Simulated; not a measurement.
**TePb3: a trial structure relaxed**

Where does TePb3 go from the start given, anti-Li3N type (P6/mmm, No. 191)?

Method: DFT PBE, scalar-relativistic, plane waves, PAW.

### 1 Starting point

It takes space group P6/mmm (No. 191, hexagonal). The conventional cell has a = 5.237 Å, b = 5.237 Å, c = 5.527 Å, α = 90.00°, β = 90.00°, γ = 120.00°. Around Te (site symmetry 6/mmm) lie 8 Pb at 2.76 to 3.02 Å. Pb (site symmetry 6/mmm) is surrounded by 2 Te at 2.76 Å. Around Pb (site symmetry -6m2) lie 3 Te at 3.02 Å and 3 Pb at 3.02 Å.

Structure file:

```xyz
4
Lattice="5.2372 0.0000 0.0000 -2.6186 4.5355 0.0000 0.0000 0.0000 5.5273" Properties=species:S:1:pos:R:3 pbc="T T T"
Te    0.0000    0.0000    0.0000
Pb    0.0000    0.0000    2.7637
Pb    0.0000    3.0237    0.0000
Pb    2.6186    1.5118    0.0000
```

This is candidate A: anti-Li3N type (P6/mmm, No. 191).

### 2 Probe: one point at the start (candidate A)

The input, input.yaml:

```yaml
crystal:
  lattice:
    - [5.2371937012, 0.0, 0.0]
    - [-2.6185968506, 4.5355427899, 0.0]
    - [0.0, 0.0, 5.5273144824]
  atoms:
    - { symbol: Te, position: [0.0, 0.0, 0.0] }
    - { symbol: Pb, position: [0.0, 0.0, 0.5] }
    - { symbol: Pb, position: [0.3333333333, 0.6666666667, 0.0] }
    - { symbol: Pb, position: [0.6666666667, 0.3333333333, 0.0] }
basis:
  ecutwfc: 420
kpoints:
  mp_grid: { grid: [6, 6, 4] }
hamiltonian:
  xc: pbe
scf:
  occupations: { method: gaussian, width: 0.1 }
  lower_state_search: "off"
output:
  forces: true
  stress: true
  eigenvalues: true
```

Command:

```console
> dft run input.yaml --threads 1 --pin off --max-ram 2560MiB --backend cpu --events-out ev --progress --plain --runs-dir out
```

Standard output, cut to the lines that bear on the results:

```text
Warning: RAYON_NUM_THREADS=1 ignored (pool sized by the plan → 1); use --threads N
[...]
Pseudopotentials: kind: paw
Pseudopotential: Te, paw, valence charge 16, recommended cutoff 420 eV (normal), Te.paw
Pseudopotential: Pb, paw, valence charge 14, recommended cutoff 420 eV (normal), Pb.paw
Functional definition: PBE
[...]
Crystal: 4 atoms, lattice volume = 131.293 Å³
Basis set: ecut = 420 eV, 2545 PW (Γ), exchange–correlation on 72×72×80 points (8 copies of the dense FFT grid, shifted against one another)
Bands: 35, of which v1, the nominal top of the filled ones, is band 29 counted from 1 (28 counted from 0)
Symmetry: 24 space group operations
Space group: P6/mmm (ITA 191), of the structure as read, at distance tolerance 5.1e-5 Å
[...]
SCF converged after 7 iterations
Free energy (F): -42695.910698 eV
[...]
E sigma→0 (E₀):  -42695.902808 eV
Entropy (-TS):   -0.015781 eV (-3.945 meV/atom)
Fermi energy:    9.945522 eV
[...]
--- Forces (eV/Å), atoms counted from 1 ---
  atom   1  Te    -0.00000000     0.00000000     0.00000000
  atom   2  Pb    -0.00000000    -0.00000000     0.00000000
  atom   3  Pb    -0.00000000    -0.00000000    -0.00000000
  atom   4  Pb     0.00000000     0.00000000     0.00000000
[...]
--- Stress (GPa, compression-positive) ---
       14.603496       0.000000      -0.000000
        0.000000      14.603496       0.000000
       -0.000000       0.000000      16.547394
  P = ⅓ Tr σ = 15.2515 GPa (152.515 kbar)
--- Band table (eV; the first three rows and the last of 21) ---
[...]
```

Run time: 5.5 s. Hardware: 1 thread of Intel Xeon 6975P-C (Granite Rapids), shared host; peak memory 0.43 GiB.

The probe gives pressure 15.3 GPa, largest force 0.00 eV/Å, gap on this mesh none (metal). With stress or forces this large, a rough relaxation on a coarse mesh goes ahead of the careful one.

### 3 Rough relaxation on the coarse mesh (candidate A)

input.yaml, as its differences from that of step 2:

```diff
@@ -23 +23,6 @@
   eigenvalues: true
+relax:
+  adjacent_minimum: "off"
+  f_tol: 0.04
+  max_steps: 70
+  cell: { stress_tol: 0.4 }
```

Command:

```console
> dft run input.yaml --threads 1 --pin off --max-ram 2560MiB --backend cpu --events-out ev --progress --plain --runs-dir out
```

Standard output:

```text
Warning: RAYON_NUM_THREADS=1 ignored (pool sized by the plan → 1); use --threads N
Engine: dft, x86_64-unknown-linux-gnu
[... 4 set-up lines as earlier in the session ...]
  parameter kappa = 0.804
  parameter beta = 0.06672455060314922
  exchange = pbe_x(kappa = kappa, mu = beta*pi^2/3)
  correlation = pbe_c(beta = beta)
Crystal: 4 atoms, lattice volume = 131.293 Å³
Basis set: ecut = 420 eV, 2545 PW (Γ), exchange–correlation on 72×72×80 points (8 copies of the dense FFT grid, shifted against one another)
Bands: 35, of which v1, the nominal top of the filled ones, is band 29 counted from 1 (28 counted from 0)
[... 2 set-up lines as earlier in the session ...]
k-points: 21 of 144
Non-local potential: Te, projectors of the file, l = 0: 2, l = 1: 2, l = 2: 2, l = 3: 2
Non-local potential: Pb, projectors of the file, l = 0: 2, l = 1: 2, l = 2: 2, l = 3: 2
PAW form: soft (Blöchl's): semilocal exchange-correlation on the pseudo side does not see the compensation charge
PAW one-centre angular grid: Te, 590 points (default); XC on 64 Gauss nodes
PAW one-centre angular grid: Pb, 590 points (default); XC on 64 Gauss nodes
Initial density: superposition of atomic densities (neutral atoms: chi_scale 0, normalization atom), corrected by the library's trained network
Initial wavefunctions: pseudopotential atomic-orbital guess
Functional: x = pbe(κ = 0.804, μ = 0.2195149727645171), c = pbe(β = 0.06672455060314922)
SCF iter   1: F=—  HF=-42695.911782 eV  |F-HF|=—  |Δ(HF+E_count)|=         —  Δρ=2.23e-3  dr2=9.64e-3  ethr=1.77e-3  ⟨swp⟩=9.2  Hψ=3851  notcnv=0  defer=1
preconditioner: auto → LDOS  [metal: Δε(μ)=0.040 eV  Ē_g=15.408 eV  σ=0.100 eV  W_gap=0.22  n_scr=22 (ndim 8)  ℏωp=22.5 eV  f_vac=0.039  D(μ)=3.23/eV (n_scr^D=20)  β→1.0]
SCF iter   2: F=—  HF=-42695.910975 eV  |F-HF|=—  |Δ(HF+E_count)|=   8.06e-4  Δρ=8.14e-4  dr2=7.94e-4  ethr=1.66e-5  ⟨swp⟩=2.1  Hψ=1521  notcnv=0  defer=1
SCF iter   3: F=—  HF=-42695.910753 eV  |F-HF|=—  |Δ(HF+E_count)|=   2.22e-4  Δρ=2.91e-4  dr2=2.52e-4  ethr=1.37e-6  ⟨swp⟩=2.0  Hψ=1330  notcnv=0  defer=1
SCF iter   4: F=—  HF=-42695.910710 eV  |F-HF|=—  |Δ(HF+E_count)|=   4.36e-5  Δρ=9.44e-5  dr2=3.24e-5  ethr=4.34e-7  ⟨swp⟩=3.0  Hψ=1372  notcnv=0  defer=1
SCF iter   5: F=—  HF=-42695.910699 eV  |F-HF|=—  |Δ(HF+E_count)|=   1.06e-5  Δρ=4.23e-5  dr2=4.34e-6  ethr=5.59e-8  ⟨swp⟩=3.0  Hψ=1336  notcnv=0  defer=1
SCF iter   6: F=—  HF=-42695.910699 eV  |F-HF|=—  |Δ(HF+E_count)|=   7.42e-7  Δρ=9.97e-6  dr2=2.90e-7  ethr=7.49e-9  ⟨swp⟩=3.0  Hψ=1383  notcnv=0  defer=1
SCF iter   7: F=-42695.910698 eV  HF=-42695.910698 eV  |F-HF|=8.38e-9  |Δ(HF+E_count)|=   7.35e-8  Δρ=2.60e-6  dr2=8.60e-9  ethr=1.72e-10  ⟨swp⟩=10.5  Hψ=3632  notcnv=0
SCF 1 converged in 7 iterations: F = -42695.910698 eV  dr2 = 8.60e-9
relax step   1: F+E_penalty+E_count = -42695.91069846 eV  Δ(F+E_penalty+E_count) = +0.000e0 eV  max|allowed force component| = 2.220e-16 eV/Å  Δτ_max = 0.0000 Å  P = +15.251 GPa  Ω = 131.293 Å³  (7 SCF iters, dr2 threshold 1.00e-7 eV, accepted)
Crystal: 4 atoms, lattice volume = 149.974 Å³
Basis set: ecut = 420 eV, 2893 PW (Γ), exchange–correlation on 72×72×80 points (8 copies of the dense FFT grid, shifted against one another)
Initial density: handed on by an earlier stage of this run
Initial wavefunctions: those handed on with the density
iter 1 solved again at ethr=1.06e-5 eV; its pass at ethr=3.10e-3 eV (dr2=6.14e-3 eV) is discarded
SCF iter   1: F=—  HF=-42697.141023 eV  |F-HF|=—  |Δ(HF+E_count)|=         —  Δρ=2.12e-3  dr2=5.78e-3  ethr=1.06e-5  ⟨swp⟩=2.2  Hψ=5069  notcnv=0
preconditioner: auto → LDOS  [metal: Δε(μ)=0.088 eV  Ē_g=15.033 eV  σ=0.100 eV  W_gap=0.46  n_scr=28 (ndim 8)  ℏωp=21.0 eV  f_vac=0.081  D(μ)=2.21/eV (n_scr^D=8)  β→1.0]
SCF iter   2: F=—  HF=-42697.141076 eV  |F-HF|=—  |Δ(HF+E_count)|=   5.33e-5  Δρ=1.05e-3  dr2=1.45e-3  ethr=9.97e-6  ⟨swp⟩=2.0  Hψ=1246  notcnv=0
SCF iter   3: F=—  HF=-42697.140522 eV  |F-HF|=—  |Δ(HF+E_count)|=   5.54e-4  Δρ=2.48e-4  dr2=8.08e-5  ethr=2.51e-6  ⟨swp⟩=2.0  Hψ=1245  notcnv=0
SCF iter   4: F=—  HF=-42697.140513 eV  |F-HF|=—  |Δ(HF+E_count)|=   9.21e-6  Δρ=5.42e-5  dr2=6.74e-6  ethr=1.39e-7  ⟨swp⟩=2.0  Hψ=1243  notcnv=0
SCF iter   5: F=—  HF=-42697.140515 eV  |F-HF|=—  |Δ(HF+E_count)|=   2.16e-6  Δρ=1.69e-5  dr2=9.24e-7  ethr=1.16e-8  ⟨swp⟩=2.0  Hψ=912  notcnv=0
SCF iter   6: F=-42697.140515 eV  HF=-42697.140515 eV  |F-HF|=2.13e-8  |Δ(HF+E_count)|=   1.75e-7  Δρ=4.99e-6  dr2=5.71e-8  ethr=6.90e-10  ⟨swp⟩=7.1  Hψ=3328  notcnv=0
SCF 2 converged in 6 iterations: F = -42697.140515 eV  dr2 = 5.71e-8
relax step   2: F+E_penalty+E_count = -42697.14051505 eV  Δ(F+E_penalty+E_count) = -1.230e0 eV  max|allowed force component| = 5.782e-17 eV/Å  Δτ_max = 0.0000 Å  P = +6.359 GPa  Ω = 149.974 Å³  energy of the carried Pulay correction = -2.557e-3 eV  (6 SCF iters, dr2 threshold 4.00e-7 eV, accepted)
Crystal: 4 atoms, lattice volume = 164.866 Å³
Basis set: ecut = 420 eV, 3225 PW (Γ), exchange–correlation on 72×72×80 points (8 copies of the dense FFT grid, shifted against one another)
iter 1 solved again at ethr=1.33e-5 eV; its pass at ethr=3.10e-3 eV (dr2=7.72e-3 eV) is discarded
SCF iter   1: F=—  HF=-42697.539726 eV  |F-HF|=—  |Δ(HF+E_count)|=         —  Δρ=1.39e-3  dr2=8.16e-3  ethr=1.33e-5  ⟨swp⟩=2.0  Hψ=4898  notcnv=0
preconditioner: auto → LDOS  [metal: Δε(μ)=0.041 eV  Ē_g=14.767 eV  σ=0.100 eV  W_gap=0.22  n_scr=28 (ndim 8)  ℏωp=20.0 eV  f_vac=0.102  D(μ)=2.45/eV (n_scr^D=8)  β→1.0]
SCF iter   2: F=—  HF=-42697.537489 eV  |F-HF|=—  |Δ(HF+E_count)|=   2.24e-3  Δρ=6.52e-4  dr2=1.26e-3  ethr=1.33e-5  ⟨swp⟩=2.1  Hψ=1262  notcnv=0
SCF iter   3: F=—  HF=-42697.537222 eV  |F-HF|=—  |Δ(HF+E_count)|=   2.68e-4  Δρ=1.94e-4  dr2=1.06e-4  ethr=2.17e-6  ⟨swp⟩=2.0  Hψ=1350  notcnv=0
SCF iter   4: F=—  HF=-42697.537237 eV  |F-HF|=—  |Δ(HF+E_count)|=   1.50e-5  Δρ=6.66e-5  dr2=1.50e-5  ethr=1.82e-7  ⟨swp⟩=2.0  Hψ=1353  notcnv=0
SCF iter   5: F=—  HF=-42697.537237 eV  |F-HF|=—  |Δ(HF+E_count)|=   3.47e-7  Δρ=1.48e-5  dr2=8.13e-7  ethr=2.58e-8  ⟨swp⟩=3.0  Hψ=1382  notcnv=0
SCF iter   6: F=-42697.537237 eV  HF=-42697.537237 eV  |F-HF|=3.46e-9  |Δ(HF+E_count)|=   5.33e-7  Δρ=3.39e-6  dr2=2.60e-8  ethr=6.90e-10  ⟨swp⟩=6.9  Hψ=3244  notcnv=0
SCF 3 converged in 6 iterations: F = -42697.537237 eV  dr2 = 2.60e-8
relax step   3: F+E_penalty+E_count = -42697.53723709 eV  Δ(F+E_penalty+E_count) = -3.967e-1 eV  max|allowed force component| = 7.748e-17 eV/Å  Δτ_max = 0.0000 Å  P = +2.073 GPa  Ω = 164.866 Å³  energy of the carried Pulay correction = -4.256e-3 eV  (6 SCF iters, dr2 threshold 4.00e-7 eV, accepted)
Crystal: 4 atoms, lattice volume = 173.042 Å³
Basis set: ecut = 420 eV, 3417 PW (Γ), exchange–correlation on 72×72×80 points (8 copies of the dense FFT grid, shifted against one another)
iter 1 solved again at ethr=2.00e-6 eV; its pass at ethr=3.10e-3 eV (dr2=1.16e-3 eV) is discarded
SCF iter   1: F=—  HF=-42697.600631 eV  |F-HF|=—  |Δ(HF+E_count)|=         —  Δρ=5.51e-4  dr2=1.18e-3  ethr=2.00e-6  ⟨swp⟩=3.0  Hψ=4818  notcnv=0
preconditioner: auto → LDOS  [metal: Δε(μ)=0.062 eV  Ē_g=14.643 eV  σ=0.100 eV  W_gap=0.31  n_scr=28 (ndim 8)  ℏωp=19.6 eV  f_vac=0.113  D(μ)=3.15/eV (n_scr^D=20)  β→1.0]
SCF iter   2: F=—  HF=-42697.600378 eV  |F-HF|=—  |Δ(HF+E_count)|=   2.53e-4  Δρ=2.29e-4  dr2=1.44e-4  ethr=2.00e-6  ⟨swp⟩=2.0  Hψ=1140  notcnv=0
SCF iter   3: F=—  HF=-42697.600365 eV  |F-HF|=—  |Δ(HF+E_count)|=   1.29e-5  Δρ=6.18e-5  dr2=9.29e-6  ethr=2.48e-7  ⟨swp⟩=2.0  Hψ=1349  notcnv=0
SCF iter   4: F=—  HF=-42697.600364 eV  |F-HF|=—  |Δ(HF+E_count)|=   9.46e-7  Δρ=2.11e-5  dr2=1.19e-6  ethr=1.60e-8  ⟨swp⟩=2.0  Hψ=1353  notcnv=0
SCF iter   5: F=-42697.600364 eV  HF=-42697.600364 eV  |F-HF|=1.36e-8  |Δ(HF+E_count)|=   2.36e-8  Δρ=4.98e-6  dr2=8.38e-8  ethr=6.90e-10  ⟨swp⟩=6.6  Hψ=3227  notcnv=0
SCF 4 converged in 5 iterations: F = -42697.600364 eV  dr2 = 8.38e-8
relax step   4: F+E_penalty+E_count = -42697.60036396 eV  Δ(F+E_penalty+E_count) = -6.313e-2 eV  max|allowed force component| = 6.129e-17 eV/Å  Δτ_max = 0.0000 Å  P = +0.468 GPa  Ω = 173.042 Å³  energy of the carried Pulay correction = -5.082e-3 eV  (5 SCF iters, dr2 threshold 4.00e-7 eV, accepted)
Crystal: 4 atoms, lattice volume = 175.872 Å³
Basis set: ecut = 420 eV, 3465 PW (Γ), exchange–correlation on 72×72×80 points (8 copies of the dense FFT grid, shifted against one another)
iter 1 solved again at ethr=3.75e-7 eV; its pass at ethr=3.10e-3 eV (dr2=2.17e-4 eV) is discarded
SCF iter   1: F=—  HF=-42697.604263 eV  |F-HF|=—  |Δ(HF+E_count)|=         —  Δρ=1.91e-4  dr2=2.05e-4  ethr=3.75e-7  ⟨swp⟩=3.0  Hψ=4563  notcnv=0
preconditioner: auto → LDOS  [metal: Δε(μ)=0.011 eV  Ē_g=14.611 eV  σ=0.100 eV  W_gap=0.06  n_scr=28 (ndim 8)  ℏωp=19.4 eV  f_vac=0.115  D(μ)=3.56/eV (n_scr^D=20)  β→1.0]
SCF iter   2: F=—  HF=-42697.604247 eV  |F-HF|=—  |Δ(HF+E_count)|=   1.64e-5  Δρ=6.53e-5  dr2=1.53e-5  ethr=3.54e-7  ⟨swp⟩=3.0  Hψ=1322  notcnv=0
SCF iter   3: F=—  HF=-42697.604245 eV  |F-HF|=—  |Δ(HF+E_count)|=   1.90e-6  Δρ=1.78e-5  dr2=5.34e-7  ethr=2.63e-8  ⟨swp⟩=2.0  Hψ=1167  notcnv=0
SCF iter   4: F=-42697.604245 eV  HF=-42697.604245 eV  |F-HF|=5.40e-9  |Δ(HF+E_count)|=   1.02e-8  Δρ=6.33e-6  dr2=1.03e-7  ethr=6.90e-10  ⟨swp⟩=6.4  Hψ=3201  notcnv=0
SCF 5 converged in 4 iterations: F = -42697.604245 eV  dr2 = 1.03e-7
relax step   5: F+E_penalty+E_count = -42697.60424512 eV  Δ(F+E_penalty+E_count) = -3.881e-3 eV  max|allowed force component| = 4.510e-17 eV/Å  Δτ_max = 0.0000 Å  P = +0.008 GPa  Ω = 175.872 Å³  energy of the carried Pulay correction = -5.351e-3 eV  (4 SCF iters, dr2 threshold 4.00e-7 eV, accepted)
Basis set: ecut = 420 eV, 3465 PW (Γ), exchange–correlation on 80×80×90 points (8 copies of the dense FFT grid, shifted against one another)
Initial wavefunctions: pseudopotential atomic-orbital guess (no wavefunctions were taken with the density)
iter 1 solved again at ethr=2.12e-7 eV; its pass at ethr=3.10e-3 eV (dr2=1.23e-4 eV) is discarded
SCF iter   1: F=—  HF=-42697.612111 eV  |F-HF|=—  |Δ(HF+E_count)|=         —  Δρ=2.89e-4  dr2=1.29e-5  ethr=2.12e-7  ⟨swp⟩=3.8  Hψ=5593  notcnv=0
preconditioner: auto → LDOS  [metal: Δε(μ)=0.009 eV  Ē_g=14.608 eV  σ=0.100 eV  W_gap=0.05  n_scr=28 (ndim 8)  ℏωp=19.4 eV  f_vac=0.114  D(μ)=3.52/eV (n_scr^D=20)  β→1.0]
SCF iter   2: F=—  HF=-42697.614257 eV  |F-HF|=—  |Δ(HF+E_count)|=   2.15e-3  Δρ=2.88e-5  dr2=3.75e-6  ethr=2.22e-8  ⟨swp⟩=2.0  Hψ=1357  notcnv=0
SCF iter   3: F=—  HF=-42697.614276 eV  |F-HF|=—  |Δ(HF+E_count)|=   1.97e-5  Δρ=8.79e-6  dr2=9.24e-8  ethr=6.47e-9  ⟨swp⟩=2.0  Hψ=1343  notcnv=0
SCF iter   4: F=—  HF=-42697.614277 eV  |F-HF|=—  |Δ(HF+E_count)|=   5.15e-7  Δρ=2.48e-6  dr2=1.58e-8  ethr=1.59e-10  ⟨swp⟩=2.0  Hψ=1354  notcnv=0
SCF iter   5: F=—  HF=-42697.614277 eV  |F-HF|=—  |Δ(HF+E_count)|=   3.35e-9  Δρ=7.84e-7  dr2=2.93e-9  ethr=2.73e-11  ⟨swp⟩=3.0  Hψ=1391  notcnv=0
SCF iter   6: F=-42697.614277 eV  HF=-42697.614277 eV  |F-HF|=1.46e-11  |Δ(HF+E_count)|=  2.76e-10  Δρ=3.09e-7  dr2=2.36e-10  ethr=4.41e-12  ⟨swp⟩=6.9  Hψ=2934  notcnv=0
SCF 6 converged in 6 iterations: F = -42697.614277 eV  dr2 = 2.36e-10
relax step   6: F+E_penalty+E_count = -42697.61427699 eV  Δ(F+E_penalty+E_count) = -1.003e-2 eV  max|allowed force component| = 3.932e-17 eV/Å  Δτ_max = 0.0000 Å  P = +0.126 GPa  Ω = 175.872 Å³  stress off target by 1.38e-1 GPa  SCF on the basis re-selected at this cell (its energy is not comparable with the rows above)  (6 SCF iters)
basis re-selected at this cell: Δ(F+E_penalty+E_count) = -1.003e-2 eV, ΔP = +0.118 GPa vs the last step (what re-selecting the basis moved, of the pressure what is left beyond the Pulay correction that the steps carried, after the strain that the cell walked since its last selection, with what the two solves' SCF thresholds leave and, on support functions, any second-order correction that the steps lacked; it is no measure of the basis error at this ecutwfc). The dense FFT grid was sized anew with the basis: this SCF ran on 40×40×45 points, the steps before it on 36×36×40, so part of this shift can come from that change (see relax.cell in the input reference). This SCF's stress stands 1.38e-1 GPa from its target on what of the cell is left free (relax.cell.stress_tol is 4.00e-1 GPa) and its largest allowed force component is 3.93e-17 eV/Å (relax.f_tol is 4.00e-2 eV/Å): within both
SCF converged after 6 iterations
Free energy (F): -42697.614277 eV
Harris-Foulkes:  -42697.614277 eV  (|F-HF|=1.46e-11)
Internal energy: -42697.596702 eV  (E = F + TS)
E sigma→0 (E₀):  -42697.605489 eV
Entropy (-TS):   -0.017575 eV (-4.394 meV/atom)
Fermi energy:    6.520531 eV
--- Per-component energies (eV) ---
  E_band       = -614.742168
  E_kinetic    = 1042.107907
  E_local      = -6237.307009  (includes V_loc(G=0)·N_el)
  E_nonlocal   = 738.656972
  E_hartree    = 2860.005966
  E_xc         = -784.007783
  E_vxc        = -497.791175  (∫ρ·V_xc dr)
  E_paw        = -35876.865379  (= ΣΔE_a)
  E_vpaw       = -1380.421959  (= ΣTr[D̂ρ^β])
  E_aug_tail   = -0.000047  (compensation charges beyond the density's cutoff)
  E_ewald      = -4440.187328
  E_smearing   = -0.017575  (= −TS)
  E_closure    = 0.000000  (closes the sum)
  Σ components = -42697.614277   (vs F -42697.614277, Δ=0.00e0)
--- Forces (eV/Å), atoms counted from 1 ---
  atom   1  Te     0.00000000    -0.00000000     0.00000000
  atom   2  Pb     0.00000000     0.00000000     0.00000000
  atom   3  Pb    -0.00000000     0.00000000     0.00000000
  atom   4  Pb     0.00000000    -0.00000000     0.00000000
  max |Σ_I F_I| component: 9.25e-18 eV/Å
--- Stress (GPa, compression-positive) ---
        0.120264      -0.000000       0.000000
       -0.000000       0.120264       0.000000
        0.000000       0.000000       0.138493
  P = ⅓ Tr σ = 0.1263 GPa (1.263 kbar)
--- Band table (eV; the first three rows and the last of 21) ---
  k-point 0: bands = ["-30.9036", "-30.9036", "-30.8320", "-30.8320", "-30.8222", "-11.1208", "-11.0686", "-11.0686", "-11.0670", "-11.0670", "-10.8606", "-10.8606", "-10.8590", "-10.7871", "-10.7871", "-10.7531", "-10.7531", "-10.6880", "-10.6880", "-10.6528", "-5.9501", "-2.2617", "-1.3470", "-0.1101", "1.9677", "2.9383", "2.9383", "4.7309", "4.7309", "6.5159", "7.5914", "7.5914", "8.9306", "9.5190", "11.4304"]
  k-point 1: bands = ["-30.9036", "-30.9036", "-30.8320", "-30.8320", "-30.8221", "-11.1139", "-11.0688", "-11.0688", "-11.0677", "-11.0677", "-10.8606", "-10.8606", "-10.8604", "-10.7870", "-10.7870", "-10.7527", "-10.7527", "-10.6883", "-10.6883", "-10.6527", "-5.9036", "-2.3121", "-1.8143", "-0.1044", "3.0095", "3.0095", "3.1180", "4.7480", "4.7480", "6.2064", "7.1797", "7.1797", "8.6998", "9.4799", "10.6427"]
  k-point 2: bands = ["-30.9036", "-30.9036", "-30.8320", "-30.8320", "-30.8220", "-11.1069", "-11.0690", "-11.0690", "-11.0683", "-11.0683", "-10.8620", "-10.8606", "-10.8606", "-10.7868", "-10.7868", "-10.7523", "-10.7523", "-10.6886", "-10.6886", "-10.6525", "-5.8527", "-2.4691", "-2.0476", "-0.0985", "3.0867", "3.0867", "4.5605", "4.7654", "4.7654", "6.3216", "6.8369", "6.8369", "7.1971", "8.5044", "11.2523"]
  k-point 20: bands = ["-30.9037", "-30.9037", "-30.8320", "-30.8320", "-30.8219", "-11.1067", "-11.0680", "-11.0680", "-11.0680", "-11.0680", "-10.9943", "-10.8750", "-10.8750", "-10.8014", "-10.7387", "-10.7387", "-10.6767", "-10.6767", "-10.6755", "-10.6172", "-5.2144", "-2.4573", "-2.4573", "-2.3564", "4.1345", "4.1345", "4.9992", "4.9992", "5.2025", "5.3564", "7.4069", "8.3786", "8.3786", "9.7357", "9.7357"]
--- Relaxed structure (5 steps of the walk, 5 accepted, 1 SCFs on fresh bases) ---
  F+E_penalty+E_count = -42697.61427699 eV   max|allowed force component| = 3.932e-17 eV/Å   (the final SCF, on the basis selected at the relaxed cell)
  cell:  # Å, volume = 175.8717 Å³
    - [5.714009207991497, -1.1126272116714507e-33, -2.096563042366684e-17]
    - [-2.8570046039957484, 4.948477131578836, 1.048281521183342e-17]
    - [-2.2127047285893237e-17, 5.585251056310207e-34, 6.219901537658056]
  atoms:
    - { symbol: Te, position: [-1.9433579699999014e-35, 7.337040559605399e-35, 0.0] }
    - { symbol: Pb, position: [0.0, -1.2302121511018847e-34, 0.49999999999999994] }
    - { symbol: Pb, position: [0.3333333333333332, 0.6666666666666666, 5.487908589367614e-34] }
    - { symbol: Pb, position: [0.6666666666666667, 0.33333333333333326, -1.925929944387236e-34] }
```

Wall time 34 s (1 thread of Intel Xeon 6975P-C (Granite Rapids), shared host); peak memory 0.49 GiB.

Step by step:

```csv
step,E - E(step 1) (eV/cell),largest force component (eV/Å),pressure (GPa),volume (Å³)
1,0.0000,0.0000,15.25,131.29
2,-1.2298,0.0000,6.36,149.97
3,-1.6265,0.0000,2.07,164.87
4,-1.6897,0.0000,0.47,173.04
5,-1.6935,0.0000,0.01,175.87
6,-1.7036,0.0000,0.13,175.87
```

Step 1 is the start. Step 6 repeats the geometry before it on a plane-wave basis chosen anew for that cell, so its energy need not be comparable with the rows above.

|  | before | after | change |
| --- | --- | --- | --- |
| a (Å) | 5.237 | 5.714 | +9.1 % |
| b (Å) | 5.237 | 5.714 | +9.1 % |
| c (Å) | 5.527 | 6.220 | +12.5 % |
| volume (Å³/atom) | 32.82 | 43.97 | +34.0 % |
| shortest distance (Å) | 2.764 | 3.110 | +12.5 % |
| space group (0.01 Å) | P6/mmm | P6/mmm | same |

The run keeps the 24 symmetry operations of the start, so it could not have lowered the symmetry.

(Part 1 of 2 ends here.)
